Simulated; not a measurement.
**A bilayer of two SiSeS sheets of the 1H type, the upper one turned by 180 degrees about the normal: a line through a two-coordinate scan**

One line of a two-coordinate grid on a bilayer of two SiSeS sheets of the 1H type, the upper one turned by 180 degrees about the normal (6 atoms in the cell): slide of the upper layer along the long diagonal of the hexagonal surface cell, from Se6 above S2 is varied, at distance between the facing planes of atoms = 2.87 Å.

Program: an electronic-structure code. Level of theory: DFT PBE+D3(BJ), scalar-relativistic, plane waves, PAW. These are calculated values, not measurements.

17 further runs of the same task are left out: 17 set aside as unsound or not needed.

## (1) The system as given

It takes space group P3m1 (No. 156, trigonal). The conventional cell has a = 3.301 Å, b = 3.301 Å, c = 23.622 Å, α = 90.00°, β = 90.00°, γ = 120.00°. Si (site symmetry 3m) has 3 S at 2.38 Å and 3 Se at 2.51 Å as nearest neighbours. S (site symmetry 3m) has 3 Si at 2.38 Å as nearest neighbours. Se (site symmetry 3m) is surrounded by 3 Si at 2.51 Å. Around Se (site symmetry 3m) lie 3 Si at 2.51 Å and 1 S at 2.87 Å.

Structure file:

```cif
data_structure
_symmetry_space_group_name_H-M 'P 1'
_symmetry_Int_Tables_number 1
_cell_length_a 3.3010
_cell_length_b 3.3010
_cell_length_c 23.6224
_cell_angle_alpha 90.000
_cell_angle_beta 90.000
_cell_angle_gamma 120.000
_cell_volume 222.92
loop_
_atom_site_label
_atom_site_type_symbol
_atom_site_fract_x
_atom_site_fract_y
_atom_site_fract_z
_atom_site_occupancy
Si1 Si 0.00000 0.00000 0.25981 1
S1 S 0.33333 0.66667 0.32009 1
Se1 Se 0.33333 0.66667 0.19050 1
Si2 Si 0.66667 0.33333 0.51090 1
S2 S 0.33333 0.66667 0.57117 1
Se2 Se 0.33333 0.66667 0.44158 1
```

This is the geometry of the first run shown, built on a cell relaxed beforehand with the same method.

## (2) The scan

Atoms count from 1 in the order of the input.

The upper layer of a bilayer is slid along a line and lifted, both layers rigid.

First coordinate, slide of the upper layer along the long diagonal of the hexagonal surface cell, from Se6 above S2: 9 values from 0.00 to 5.08 Å, periodic. Second coordinate, distance between the facing planes of atoms: 6 values from 2.87 to 4.67 Å.

Nothing else is relaxed. Energies count from the two layers apart. Points are written as (first, second).

## (3) The run at (0.00 Å, 2.87 Å)

A dipole layer in the vacuum cancels the field that periodic copies would set up if the slab's two faces differ.

Contents of input.yaml:

```yaml
crystal:
  lattice:
    - [3.3009977352, 0.0, 0.0]
    - [-1.6504988676, 2.8587478966, 0.0]
    - [0.0, 0.0, 23.6224289082]
  atoms:
    - { symbol: Si, position: [0.0, 0.0, 0.2598145224] }
    - { symbol: S, position: [0.3333333333, 0.6666666667, 0.3200862402] }
    - { symbol: Se, position: [0.3333333333, 0.6666666667, 0.1904969221] }
    - { symbol: Si, position: [0.6666666667, 1.3333333333, 0.5108985441] }
    - { symbol: S, position: [0.3333333333, 0.6666666667, 0.571170262] }
    - { symbol: Se, position: [0.3333333333, 0.6666666667, 0.4415809439] }
basis:
  ecutwfc: 420
kpoints:
  mp_grid: { grid: [12, 12, 1] }
hamiltonian:
  xc: pbe
  dispersion: d3bj
scf:
  occupations: { method: gaussian, width: 0.1 }
output:
  forces: true
  eigenvalues: true
efield:
  axis: 3
  dipole_correction: true
  ramp_width: 0.04
```

Launch:

```console
$ dft run input.yaml --threads 1 --pin off --max-ram 3072MiB --backend cpu --events-out ev --progress --plain --runs-dir out
```

The log of the run, cut to the lines that bear on the results:

```text
Warning: RAYON_NUM_THREADS=1 ignored (pool sized by the plan → 1); use --threads N
[...]
Pseudopotentials: kind: paw
Pseudopotential: Si, paw, valence charge 4, recommended cutoff 420 eV (normal), Si.paw
Pseudopotential: S, paw, valence charge 6, recommended cutoff 420 eV (normal), S.paw
Pseudopotential: Se, paw, valence charge 16, recommended cutoff 420 eV (normal), Se.paw
Functional definition: PBE
[...]
Crystal: 6 atoms, lattice volume = 222.918 Å³
Basis set: ecut = 420 eV, 4423 PW (Γ), exchange–correlation on 48×48×320 points (8 copies of the dense FFT grid, shifted against one another)
Bands: 32, of which v1, the nominal top of the filled ones, is band 26 counted from 1 (25 counted from 0)
Symmetry: 6 space group operations
Space group: P3m1 (ITA 156), of the structure as read, at distance tolerance 6.1e-5 Å
k-points: 19 of 144 (time reversal used)
[...]
SCF iter   1: F=—  HF=-14015.290861 eV  |F-HF|=—  |Δ(HF+E_count)|=         —  Δρ=4.12e-3  dr2=4.38e-1  ethr=1.77e-3  p=-0.045 e·Å  D=-3.62e-2 V/Å  ΔV_dip=0.85 eV  dr2_dipole=2.53e-1  V_vac-E_F(+/−)=5.75/4.89 eV  ⟨swp⟩=9.1  Hψ=3193  notcnv=0
[...]
SCF iter   8: F=-14015.272229 eV  HF=-14015.272229 eV  |F-HF|=1.03e-8  |Δ(HF+E_count)|=   8.89e-9  Δρ=2.85e-6  dr2=5.47e-8  ethr=1.92e-10  p=-0.019 e·Å  D=-1.53e-2 V/Å  ΔV_dip=0.36 eV  dr2_dipole=1.11e-9  V_vac-E_F(+/−)=5.39/5.03 eV  ⟨swp⟩=11.8  Hψ=2962  notcnv=0
[...]
SCF converged after 8 iterations
Free energy (F): -14015.272229 eV
[...]
E sigma→0 (E₀):  -14015.265300 eV
Entropy (-TS):   -0.013859 eV (-2.310 meV/atom)
Fermi energy:    1.939797 eV
Dipole field:    D = -0.015359 V/Å  (p = -0.018921 e·Å, saw-weighted, corrected)
Work function:   Φ+ = 5.3895 eV   Φ− = 5.0267 eV
Levels:          The Fermi level and band energies are counted from a zero that moves with the ramp; work functions are not
[...]
--- Forces (eV/Å), atoms counted from 1 ---
  atom   1  Si    -0.00000000    -0.00000000    -0.23589451
  atom   2  S      0.00000000     0.00000000    -0.67959103
  atom   3  Se     0.00000000    -0.00000000    -0.03016421
  atom   4  Si     0.00000000     0.00000000     0.19990204
  atom   5  S      0.00000000     0.00000000     0.12709831
  atom   6  Se     0.00000000    -0.00000000     0.61869339
[...]
--- Band table (eV; the first three rows and the last of 19) ---
[...]
```

Wall time 2.9 s (1 thread of AMD EPYC 9R45 (Zen 5), shared host); peak memory 0.5 GiB.

Read from this run: work function 5.39 eV (top face), 5.03 eV (bottom face); dipole along +c -0.019 e·Å per cell.

Energy on the map's scale: 227 mJ/m².

## (4) Point (0.64 Å, 2.87 Å)

Edit input.yaml of step 3 so:

```diff
@@ -9,5 +9,5 @@
     - { symbol: Se, position: [0.3333333333, 0.6666666667, 0.1904969221] }
-    - { symbol: Si, position: [0.6666666667, 1.3333333333, 0.5108985441] }
-    - { symbol: S, position: [0.3333333333, 0.6666666667, 0.571170262] }
-    - { symbol: Se, position: [0.3333333333, 0.6666666667, 0.4415809439] }
+    - { symbol: Si, position: [0.7777777778, 1.2222222222, 0.5108985441] }
+    - { symbol: S, position: [0.4444444444, 0.5555555556, 0.571170262] }
+    - { symbol: Se, position: [0.4444444444, 0.5555555556, 0.4415809439] }
 basis:
```

Launch:

```console
$ dft run input.yaml --threads 1 --pin off --max-ram 3072MiB --backend cpu --events-out ev --progress --plain --runs-dir out
```

The log of the run, cut to the lines that bear on the results:

```text
[...]
SCF converged after 7 iterations
Free energy (F): -14015.417827 eV
[...]
E sigma→0 (E₀):  -14015.412296 eV
Entropy (-TS):   -0.011062 eV (-1.844 meV/atom)
Fermi energy:    1.940805 eV
Dipole field:    D = -0.013396 V/Å  (p = -0.016503 e·Å, saw-weighted, corrected)
Work function:   Φ+ = 5.3490 eV   Φ− = 5.0325 eV
Levels:          The Fermi level and band energies are counted from a zero that moves with the ramp; work functions are not
[...]
--- Forces (eV/Å), atoms counted from 1 ---
  atom   1  Si     0.03438137    -0.01985010    -0.21136313
  atom   2  S     -0.49137612     0.28369613    -0.39982201
  atom   3  Se     0.15197963    -0.08774548     0.03944876
  atom   4  Si    -0.06840513     0.03949372     0.05822677
  atom   5  S     -0.18391349     0.10618250     0.06763174
  atom   6  Se     0.55736137    -0.32179274     0.44584895
[...]
--- Band table (eV; the first three rows and the last of 43) ---
[...]
```

It took 5.9 s on 1 thread of AMD EPYC 9R45 (Zen 5), shared host; peak memory 0.57 GiB.

This gives work function 5.35 eV (top face), 5.03 eV (bottom face); dipole along +c -0.017 e·Å per cell.

That is −20 mJ/m² from the zero.

## (5) Grid point (1.91 Å, 2.87 Å)

Edit input.yaml of step 4 so:

```diff
@@ -9,5 +9,5 @@
     - { symbol: Se, position: [0.3333333333, 0.6666666667, 0.1904969221] }
-    - { symbol: Si, position: [0.7777777778, 1.2222222222, 0.5108985441] }
-    - { symbol: S, position: [0.4444444444, 0.5555555556, 0.571170262] }
-    - { symbol: Se, position: [0.4444444444, 0.5555555556, 0.4415809439] }
+    - { symbol: Si, position: [1.0, 1.0, 0.5108985441] }
+    - { symbol: S, position: [0.6666666667, 0.3333333333, 0.571170262] }
+    - { symbol: Se, position: [0.6666666667, 0.3333333333, 0.4415809439] }
 basis:
```

Launch:

```console
$ dft run input.yaml --threads 1 --pin off --max-ram 3072MiB --backend cpu --events-out ev --progress --plain --runs-dir out
```

The log of the run, cut to the lines that bear on the results:

```text
[...]
SCF converged after 7 iterations
Free energy (F): -14015.672220 eV
[...]
E sigma→0 (E₀):  -14015.667822 eV
Entropy (-TS):   -0.008796 eV (-1.466 meV/atom)
Fermi energy:    2.048049 eV
Dipole field:    D = -0.010796 V/Å  (p = -0.013300 e·Å, saw-weighted, corrected)
Work function:   Φ+ = 5.1833 eV   Φ− = 4.9283 eV
Levels:          The Fermi level and band energies are counted from a zero that moves with the ramp; work functions are not
[...]
--- Forces (eV/Å), atoms counted from 1 ---
  atom   1  Si     0.00000000    -0.00000000    -0.19128897
  atom   2  S      0.00000000     0.00000000    -0.00644783
  atom   3  Se     0.00000000     0.00000000     0.21386170
  atom   4  Si    -0.00000000     0.00000000    -0.18163156
  atom   5  S      0.00000000     0.00000000    -0.06200607
  atom   6  Se     0.00000000     0.00000000     0.22748783
[...]
--- Band table (eV; the first three rows and the last of 19) ---
[...]
```

Run time: 2.8 s. Hardware: 1 thread of AMD EPYC 9R45 (Zen 5), shared host; peak memory 0.47 GiB.

This gives work function 5.18 eV (top face), 4.93 eV (bottom face); dipole along +c -0.013 e·Å per cell.

That is −452 mJ/m² from the zero.

## (6) The run at (2.54 Å, 2.87 Å)

Edit input.yaml of step 5 so:

```diff
@@ -9,5 +9,5 @@
     - { symbol: Se, position: [0.3333333333, 0.6666666667, 0.1904969221] }
-    - { symbol: Si, position: [1.0, 1.0, 0.5108985441] }
-    - { symbol: S, position: [0.6666666667, 0.3333333333, 0.571170262] }
-    - { symbol: Se, position: [0.6666666667, 0.3333333333, 0.4415809439] }
+    - { symbol: Si, position: [1.1111111111, 0.8888888889, 0.5108985441] }
+    - { symbol: S, position: [0.7777777778, 0.2222222222, 0.571170262] }
+    - { symbol: Se, position: [0.7777777778, 0.2222222222, 0.4415809439] }
 basis:
```

Launch:

```console
$ dft run input.yaml --threads 1 --pin off --max-ram 3072MiB --backend cpu --events-out ev --progress --plain --runs-dir out
```

The log of the run, cut to the lines that bear on the results:

```text
[...]
SCF converged after 7 iterations
Free energy (F): -14015.655905 eV
[...]
E sigma→0 (E₀):  -14015.652233 eV
Entropy (-TS):   -0.007342 eV (-1.224 meV/atom)
Fermi energy:    1.986016 eV
Dipole field:    D = -0.011503 V/Å  (p = -0.014171 e·Å, saw-weighted, corrected)
Work function:   Φ+ = 5.2572 eV   Φ− = 4.9854 eV
Levels:          The Fermi level and band energies are counted from a zero that moves with the ramp; work functions are not
[...]
--- Forces (eV/Å), atoms counted from 1 ---
  atom   1  Si     0.00263549    -0.00152160    -0.16019169
  atom   2  S      0.01030350    -0.00594873    -0.01576524
  atom   3  Se     0.00006754    -0.00003899     0.14587748
  atom   4  Si     0.00469668    -0.00271163    -0.14654245
  atom   5  S     -0.00902191     0.00520880    -0.02187063
  atom   6  Se    -0.00868630     0.00501504     0.19846967
[...]
--- Band table (eV; the first three rows and the last of 43) ---
[...]
```

It took 6.5 s on 1 thread of AMD EPYC 9R45 (Zen 5), shared host; peak memory 0.6 GiB.

Read from this run: work function 5.26 eV (top face), 4.99 eV (bottom face); dipole along +c -0.014 e·Å per cell.

That is −425 mJ/m² from the zero.

## (7) The same system, input altered

Edit input.yaml of step 6 so:

```diff
@@ -21,2 +21,4 @@
   occupations: { method: gaussian, width: 0.1 }
+  mixing: { algorithm: broyden, beta: 1.0, ndim: 1, preconditioner: none }
+  max_iter: 80
 output:
```

Launch:

```console
$ dft run input.yaml --threads 1 --pin off --max-ram 3072MiB --backend cpu --events-out ev --progress --plain --runs-dir out
```

The log of the run:

```text
Warning: RAYON_NUM_THREADS=1 ignored (pool sized by the plan → 1); use --threads N
Engine: dft, x86_64-unknown-linux-gnu
[... 5 set-up lines as earlier in the session ...]
  parameter kappa = 0.804
  parameter beta = 0.06672455060314922
  exchange = pbe_x(kappa = kappa, mu = beta*pi^2/3)
  correlation = pbe_c(beta = beta)
Crystal: 6 atoms, lattice volume = 222.918 Å³
Basis set: ecut = 420 eV, 4423 PW (Γ), exchange–correlation on 48×48×320 points (8 copies of the dense FFT grid, shifted against one another)
Bands: 32, of which v1, the nominal top of the filled ones, is band 26 counted from 1 (25 counted from 0)
Symmetry: 2 space group operations
Space group: Cm (ITA 8), of the structure as read, at distance tolerance 6.1e-5 Å
k-points: 43 of 144 (time reversal used)
Non-local potential: Si, projectors of the file, l = 0: 2, l = 1: 2, l = 2: 2
Non-local potential: S, projectors of the file, l = 0: 2, l = 1: 2, l = 2: 2
Non-local potential: Se, projectors of the file, l = 0: 2, l = 1: 2, l = 2: 3, l = 3: 1
PAW form: soft (Blöchl's): semilocal exchange-correlation on the pseudo side does not see the compensation charge
PAW one-centre angular grid: Si, 110 points (default); XC on 64 Gauss nodes
PAW one-centre angular grid: S, 110 points (default); XC on 64 Gauss nodes
PAW one-centre angular grid: Se, 590 points (default); XC on 64 Gauss nodes
Initial density: superposition of atomic densities (neutral atoms: chi_scale 0, normalization atom), corrected by the library's trained network
Initial wavefunctions: pseudopotential atomic-orbital guess
Functional: x = pbe(κ = 0.804, μ = 0.2195149727645171), c = pbe(β = 0.06672455060314922)
SCF iter   1: F=—  HF=-14015.672835 eV  |F-HF|=—  |Δ(HF+E_count)|=         —  Δρ=3.84e-3  dr2=3.27e-1  ethr=1.77e-3  p=-0.041 e·Å  D=-3.35e-2 V/Å  ΔV_dip=0.79 eV  dr2_dipole=1.98e-1  V_vac-E_F(+/−)=5.59/4.80 eV  ⟨swp⟩=9.1  Hψ=7296  notcnv=0
efield: sawtooth ramp at fractional position 0.8608 (placed from the atoms, in the widest stretch of the axis that holds none; the zero of the levels goes with the place), width 0.0400; the density the first Hamiltonian is built on has a dipole p = -0.041 e·Å; the dipole correction subtracts the counter field D = -3.35e-2 V/Å, which shifts the + side's vacuum level by +0.79 eV against the − side's; the planar-averaged density in the ramp window peaks in size at 4.9e-5 e/Å³
SCF iter   2: F=—  HF=-14045.156566 eV  |F-HF|=—  |Δ(HF+E_count)|=    2.95e1  Δρ=9.82e-2  dr2=1.08e3  ethr=6.29e-4  p=0.658 e·Å  D=5.34e-1 V/Å  ΔV_dip=-12.61 eV  dr2_dipole=7.58e2  V_vac-E_F(+/−)=-0.56/12.05 eV  ⟨swp⟩=9.9  Hψ=5368  notcnv=0  defer=74  κ⁻¹=1.0e0(r=1)
SCF iter   3: F=—  HF=-14015.752520 eV  |F-HF|=—  |Δ(HF+E_count)|=    2.94e1  Δρ=6.09e-3  dr2=8.61e-1  ethr=6.29e-4  p=-0.037 e·Å  D=-3.01e-2 V/Å  ΔV_dip=0.71 eV  dr2_dipole=4.08e-2  V_vac-E_F(+/−)=6.06/5.35 eV  ⟨swp⟩=4.9  Hψ=4561  notcnv=0  defer=47  κ⁻¹=1.0e0(r=1)
SCF iter   4: F=—  HF=-14021.645160 eV  |F-HF|=—  |Δ(HF+E_count)|=    5.89e0  Δρ=4.64e-2  dr2=7.67e1  ethr=6.29e-4  p=-0.059 e·Å  D=-4.76e-2 V/Å  ΔV_dip=1.13 eV  dr2_dipole=1.93e-1  V_vac-E_F(+/−)=1.74/0.62 eV  ⟨swp⟩=5.5  Hψ=4179  notcnv=0  defer=55  κ⁻¹=1.0e0(r=1)
SCF iter   5: F=—  HF=-14022.440434 eV  |F-HF|=—  |Δ(HF+E_count)|=   7.95e-1  Δρ=5.45e-2  dr2=3.04e2  ethr=6.29e-4  p=0.310 e·Å  D=2.52e-1 V/Å  ΔV_dip=-5.95 eV  dr2_dipole=1.93e2  V_vac-E_F(+/−)=1.79/7.74 eV  ⟨swp⟩=5.3  Hψ=3890  notcnv=0  defer=37  κ⁻¹=1.0e0(r=1)
SCF iter   6: F=—  HF=-14727.592697 eV  |F-HF|=—  |Δ(HF+E_count)|=    7.05e2  Δρ=3.25e-1  dr2=5.87e3  ethr=6.29e-4  p=-2.936 e·Å  D=-2.38e0 V/Å  ΔV_dip=56.30 eV  dr2_dipole=1.34e3  V_vac-E_F(+/−)=81.64/25.35 eV  ⟨swp⟩=30.5  Hψ=26472  notcnv=0  defer=185  κ⁻¹=1.0e0(r=1)
SCF iter   7: F=—  HF=-17852.730099 eV  |F-HF|=—  |Δ(HF+E_count)|=    3.13e3  Δρ=9.46e-1  dr2=4.35e4  ethr=6.29e-4  p=-7.858 e·Å  D=-6.38e0 V/Å  ΔV_dip=150.67 eV  dr2_dipole=4.48e4  V_vac-E_F(+/−)=126.51/-24.17 eV  ⟨swp⟩=41.0  Hψ=54987  notcnv=6  defer=234  κ⁻¹=1.0e0(r=1)
SCF iter   8: F=—  HF=-51572.314398 eV  |F-HF|=—  |Δ(HF+E_count)|=    3.37e4  Δρ=1.43e0  dr2=6.68e4  ethr=6.29e-4  p=50.730 e·Å  D=4.12e1 V/Å  ΔV_dip=-972.76 eV  dr2_dipole=7.49e4  V_vac-E_F(+/−)=-268.64/704.34 eV  ⟨swp⟩=46.0  Hψ=92504  notcnv=1164  defer=212  κ⁻¹=1.0e0(r=1)
SCF iter   9: F=—  HF=-61895.048869 eV  |F-HF|=—  |Δ(HF+E_count)|=    1.03e4  Δρ=2.58e0  dr2=7.51e4  ethr=6.29e-4  p=28.988 e·Å  D=2.35e1 V/Å  ΔV_dip=-555.86 eV  dr2_dipole=6.50e3  V_vac-E_F(+/−)=1590.06/2196.09 eV  ⟨swp⟩=46.0  Hψ=84524  notcnv=961  defer=257  κ⁻¹=1.0e0(r=1)
SCF iter  10: F=—  HF=-119947.703241 eV  |F-HF|=—  |Δ(HF+E_count)|=    5.81e4  Δρ=2.31e0  dr2=8.27e4  ethr=6.29e-4  p=-200.468 e·Å  D=-1.63e2 V/Å  ΔV_dip=3844.03 eV  dr2_dipole=1.04e5  V_vac-E_F(+/−)=3764.01/-27.97 eV  ⟨swp⟩=46.0  Hψ=94627  notcnv=984  defer=260  κ⁻¹=1.0e0(r=1)
WARN: SCF iteration 10: the Harris–Foulkes energy stands at -1.1995e5 eV, against -14015.6728 eV at iteration 1 (that of least residual so far), and has stood under the runaway watch's bar for 3 iterations running; the SCF is not ended for it (`scf.max_iter` in the input reference has the rule and what to try)
```

It took 45 s on 1 thread of AMD EPYC 9R45 (Zen 5), shared host.

## (8) What went wrong

The run was stopped at its time limit. What it printed up to there is unfinished.

Look at the input: scf.mixing.algorithm is broyden; scf.mixing.beta is 1.0; scf.mixing.ndim is 1; scf.mixing.preconditioner is none. The mixing takes too much of each new density and keeps too little history, so the charge overshoots from one cycle to the next. The cell is 24 Å long, and long cells are the most prone to it: the response to a density error grows as the square of its wavelength in a metal. Several mixing settings were changed at once, so this run can't tell how much each is to blame.

Remedy: delete scf.mixing.algorithm, scf.mixing.beta, scf.mixing.ndim and scf.mixing.preconditioner (the default then holds).

## (9) Grid point (3.18 Å, 2.87 Å)

Edit input.yaml of step 6 so:

```diff
@@ -9,5 +9,5 @@
     - { symbol: Se, position: [0.3333333333, 0.6666666667, 0.1904969221] }
-    - { symbol: Si, position: [1.1111111111, 0.8888888889, 0.5108985441] }
-    - { symbol: S, position: [0.7777777778, 0.2222222222, 0.571170262] }
-    - { symbol: Se, position: [0.7777777778, 0.2222222222, 0.4415809439] }
+    - { symbol: Si, position: [1.2222222222, 0.7777777778, 0.5108985441] }
+    - { symbol: S, position: [0.8888888889, 0.1111111111, 0.571170262] }
+    - { symbol: Se, position: [0.8888888889, 0.1111111111, 0.4415809439] }
 basis:
```

Launch:

```console
$ dft run input.yaml --threads 1 --pin off --max-ram 3072MiB --backend cpu --events-out ev --progress --plain --runs-dir out
```

The log of the run, cut to the lines that bear on the results:

```text
Warning: RAYON_NUM_THREADS=1 ignored (pool sized by the plan → 1); use --threads N
[...]
[... 5 set-up lines as earlier in the session ...]
[...]
Crystal: 6 atoms, lattice volume = 222.918 Å³
Basis set: ecut = 420 eV, 4423 PW (Γ), exchange–correlation on 48×48×320 points (8 copies of the dense FFT grid, shifted against one another)
Bands: 32, of which v1, the nominal top of the filled ones, is band 26 counted from 1 (25 counted from 0)
[... 2 set-up lines as earlier in the session ...]
k-points: 43 of 144 (time reversal used)
[...]
SCF converged after 7 iterations
Free energy (F): -14015.673182 eV
[...]
E sigma→0 (E₀):  -14015.668657 eV
Entropy (-TS):   -0.009050 eV (-1.508 meV/atom)
Fermi energy:    1.961172 eV
Dipole field:    D = -0.012563 V/Å  (p = -0.015477 e·Å, saw-weighted, corrected)
Work function:   Φ+ = 5.2946 eV   Φ− = 4.9978 eV
Levels:          The Fermi level and band energies are counted from a zero that moves with the ramp; work functions are not
[...]
--- Forces (eV/Å), atoms counted from 1 ---
  atom   1  Si     0.00687040    -0.00396663    -0.14970650
  atom   2  S     -0.08580914     0.04954193     0.02989475
  atom   3  Se     0.02165398    -0.01250193     0.11431676
  atom   4  Si    -0.00755702     0.00436305    -0.10173717
  atom   5  S     -0.03556482     0.02053336    -0.01058123
  atom   6  Se     0.10041069    -0.05797214     0.11780312
[...]
--- Band table (eV; the first three rows and the last of 43) ---
[...]
```

Wall time 5.8 s (1 thread of AMD EPYC 9R45 (Zen 5), shared host); peak memory 0.6 GiB.

From the log: work function 5.29 eV (top face), 5.00 eV (bottom face); dipole along +c -0.015 e·Å per cell.

Energy on the map's scale: −454 mJ/m².

[end of part 1 of 2]
